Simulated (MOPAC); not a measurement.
**CH4ClFSSn (SMILES C[S][SnH]([F])[Cl]) at MNDO**

What is the vertical ionisation energy of CH4ClFSSn at MNDO? 

Program for the calculation: MOPAC 23.2.5.

1 further run of the same task is left out (set aside as unsound or not needed).

## (1) The molecule

CH4ClFSSn has 9 atoms, charge 0, and is taken as a singlet. As SMILES, `C[S][SnH]([F])[Cl]`. The shape was relaxed beforehand at MNDO. This is one conformer, not always the lowest.

Bond lengths: C1–S2 1.718 Å, S2–Sn3 2.293 Å, Sn3–F4 1.900 Å, Sn3–Cl5 2.305 Å, C1–H6 1.109 Å, C1–H7 1.106 Å, C1–H8 1.106 Å, Sn3–H9 1.600 Å. Some angles: C1–S2–Sn3 112.2°, S2–Sn3–F4 109.0°, S2–Sn3–Cl5 110.8°, F4–Sn3–Cl5 102.8°, S2–C1–H6 106.0°, S2–C1–H7 112.6°, S2–C1–H8 112.5°, S2–Sn3–H9 116.7°, F4–Sn3–H9 107.2°, Cl5–Sn3–H9 109.3°.

## (2) The harmonic vibrations at MNDO

job.mop

```
MNDO THERMO FORCE SINGLET AUX(PRECISION=6) T=10M THREADS=1
MNDO frequencies
C[S][SnH]([F])[Cl]
C      0.640221 +1    -1.498237 +1    -0.771949 +1
S      1.056249 +1    -0.607274 +1     0.636700 +1
Sn    -0.359269 +1     1.161220 +1     0.994969 +1
F     -2.151657 +1     0.532178 +1     0.981150 +1
Cl    -0.314319 +1     2.618532 +1    -0.790169 +1
H      1.374054 +1    -2.327611 +1    -0.837459 +1
H     -0.375526 +1    -1.932849 +1    -0.715401 +1
H      0.715057 +1    -0.891102 +1    -1.693849 +1
H     -0.155294 +1     1.981269 +1     2.353603 +1
```

Run with:

```
$ mopac job.mop
```

job.out:

```text
MOPAC v23.2.5
MNDO CALCULATION RESULTS
[...]
           Empirical Formula: C H4 S Sn F Cl  =     9 atoms
      MOLECULAR POINT GROUP   :   C1
[...]
 DIPOLE           X         Y         Z       TOTAL
 POINT-CHG.     1.890    -4.753    -0.274     5.122
 HYBRID        -1.454     1.996     0.443     2.509
 SUM            0.437    -2.757     0.169     2.796
          GRADIENT NORM =   0.08736
[...]
          ZERO POINT ENERGY      32.453 KCAL/MOL
[...]
 FREQUENCY            38.73         C 1 -- S 2         +30.7% (999.0%)      0.0%
[...]
 FREQUENCY           101.00         C 1 -- H 8         +26.1% (371.4%)     79.0%
[...]
 FREQUENCY          2051.66         Sn3 -- H 9        +100.0% (100.0%)    100.0%
[...]
 FREQUENCY          3266.43         C 1 -- H 6         +73.1% ( 87.9%)     99.5%
[...]
 FREQUENCY          3276.94         C 1 -- H 7         +50.1% ( 72.8%)     97.5%
[...]
 FREQUENCY          3340.97         C 1 -- H 7         +38.4% ( 60.0%)     97.3%
[...]
   TEMP. (K)   PARTITION FUNCTION   H.O.F.    ENTHALPY  HEAT CAPACITY ENTROPY
                                   KCAL/MOL   CAL/MOLE    CAL/K/MOL  CAL/K/MOL
 298.00  VIB.     0.2980D+03                  3286.3961    18.6617    22.3494
         ROT.     0.4862D+06                   888.2803     2.9808    29.0019
         INT.     0.1449D+09                  4174.6765    21.6425    51.3514
         TRA.     0.3182D+28                  1480.4672     4.9680    42.0828
         TOT.                      -64.904    5655.1436    26.6105    93.4342
 200.00  VIB.     0.4338D+02                  1653.5963    14.5374    15.7599
         ROT.     0.2673D+06                   596.1613     2.9808    27.8133
[...]
           FORCE CONSTANT IN CARTESIAN COORDINATES (Millidynes/A)
    ATOM   CHEMICAL       X               Y               Z
   NUMBER   SYMBOL  FORCE CONSTANT  FORCE CONSTANT  FORCE CONSTANT
      1       C        7.493280        8.644215        8.570496
      2       S        5.751560        2.584416        0.452905
      3      Sn        4.545901        4.548824        4.805117
      4       F        0.970731        1.450924        2.840340
      5      Cl        0.362986        0.816649        1.913974
      6       H        1.150457        5.581018        0.666183
      7       H        1.535786        1.793546        4.180141
      8       H        1.527183        1.681135        4.294494
      9       H        2.449704        0.234975        0.258347
[...]
 * JOB ENDED NORMALLY *
[...]
```

Run time: 0.22 s. Hardware: 1 thread of Intel Xeon Platinum 8259CL at 2.50GHz (Skylake/Cascade Lake), shared host.

## (3) The doublet cation: a single-point energy at MNDO

run.mop

```
MNDO DOUBLET CHARGE=1 DISP 1SCF AUX(PRECISION=9) THREADS=1


C      0.640221 +1    -1.498237 +1    -0.771949 +1
S      1.056249 +1    -0.607274 +1     0.636700 +1
Sn    -0.359269 +1     1.161220 +1     0.994969 +1
F     -2.151657 +1     0.532178 +1     0.981150 +1
Cl    -0.314319 +1     2.618532 +1    -0.790169 +1
H      1.374054 +1    -2.327611 +1    -0.837459 +1
H     -0.375526 +1    -1.932849 +1    -0.715401 +1
H      0.715057 +1    -0.891102 +1    -1.693849 +1
H     -0.155294 +1     1.981269 +1     2.353603 +1
```

Run with:

```
$ mopac run.mop
```

run.out:

```text
MOPAC v23.2.5
MNDO CALCULATION RESULTS
[...]
           Empirical Formula: C H4 S Sn F Cl  =     9 atoms
      MOLECULAR POINT GROUP   :   C1
[...]
     SCF FIELD WAS ACHIEVED
[...]
                              SUM =        165.60502 KCAL/MOL = FINAL HEAT OF FORMATION
          TOTAL ENERGY            =      -1333.61679 EV
          ELECTRONIC ENERGY       =      -3333.95694 EV
          CORE-CORE REPULSION     =       2000.34015 EV
          COSMO AREA              =        149.35 SQUARE ANGSTROMS
          COSMO VOLUME            =        147.44 CUBIC ANGSTROMS
          IONIZATION POTENTIAL    =         16.915997 EV
          ALPHA SOMO LUMO (EV)    =        -17.020 -8.875
          BETA  SOMO LUMO (EV)    =        -16.916 -9.220
          NO. OF ALPHA ELECTRONS  =         16
          NO. OF BETA  ELECTRONS  =         15
          MOLECULAR WEIGHT        =        221.2440         POINT GROUP:  C1
[...]
                             CARTESIAN COORDINATES
   1    C        0.640221000    -1.498237000    -0.771949000
   2    S        1.056249000    -0.607274000     0.636700000
   3   Sn       -0.359269000     1.161220000     0.994969000
   4    F       -2.151657000     0.532178000     0.981150000
   5   Cl       -0.314319000     2.618532000    -0.790169000
   6    H        1.374054000    -2.327611000    -0.837459000
   7    H       -0.375526000    -1.932849000    -0.715401000
   8    H        0.715057000    -0.891102000    -1.693849000
   9    H       -0.155294000     1.981269000     2.353603000
           Empirical Formula: C H4 S Sn F Cl  =     9 atoms
      MOLECULAR POINT GROUP   :   C1
[...]
              NET ATOMIC CHARGES AND DIPOLE CONTRIBUTIONS
  ATOM NO.   TYPE          CHARGE      No. of ELECS.   s-Pop       p-Pop
    1          C          -0.155050        4.1550     1.26155     2.89350
    2          S           0.555624        5.4444     1.86260     3.58178
    3         Sn           0.625106        3.3749     1.44609     1.92881
    4          F          -0.370544        7.3705     1.88816     5.48239
    5         Cl          -0.139920        7.1399     1.98745     5.15247
    6          H           0.106508        0.8935     0.89349
    7          H           0.110906        0.8891     0.88909
    8          H           0.110342        0.8897     0.88966
    9          H           0.157028        0.8430     0.84297
 DIPOLE           X         Y         Z       TOTAL
 POINT-CHG.     7.188    -5.268     1.532     9.042
 HYBRID        -1.785    -0.382    -1.311     2.248
 SUM            5.403    -5.650     0.220     7.821
[...]
                    (S**2)  =    0.767886
[...]
 * JOB ENDED NORMALLY *
[...]
```

Run time: 0.04 s. Hardware: 1 thread of Intel Xeon Platinum 8259CL at 2.50GHz (Skylake/Cascade Lake), shared host.

## (4) Outcome

Level: MNDO.

| quantity | value |
| --- | --- |
| run 2, MNDO: heat of formation | -64.9 kcal/mol |
| run 2, MNDO: lowest harmonic wavenumber | 39 cm⁻¹ |
| run 2, MNDO: highest harmonic wavenumber | 3341 cm⁻¹ |
| run 2, MNDO: zero-point energy | 135.8 kJ/mol |
| doublet cation: total energy | -49.00951 Eh |
| doublet cation: HOMO energy (over α and β) | -16.92 eV |
| doublet cation: LUMO energy (over α and β) | -9.22 eV |
| doublet cation: heat of formation | 165.6 kcal/mol |
| doublet cation: ⟨S²⟩ | 0.768 |
| vertical ionisation energy (to the doublet cation) | 9.996 eV |

In words: The vertical ionisation energy comes to 10.00 eV (964 kJ/mol). All 21 modes (run 2, MNDO) are real, so the shape is a minimum at this level.
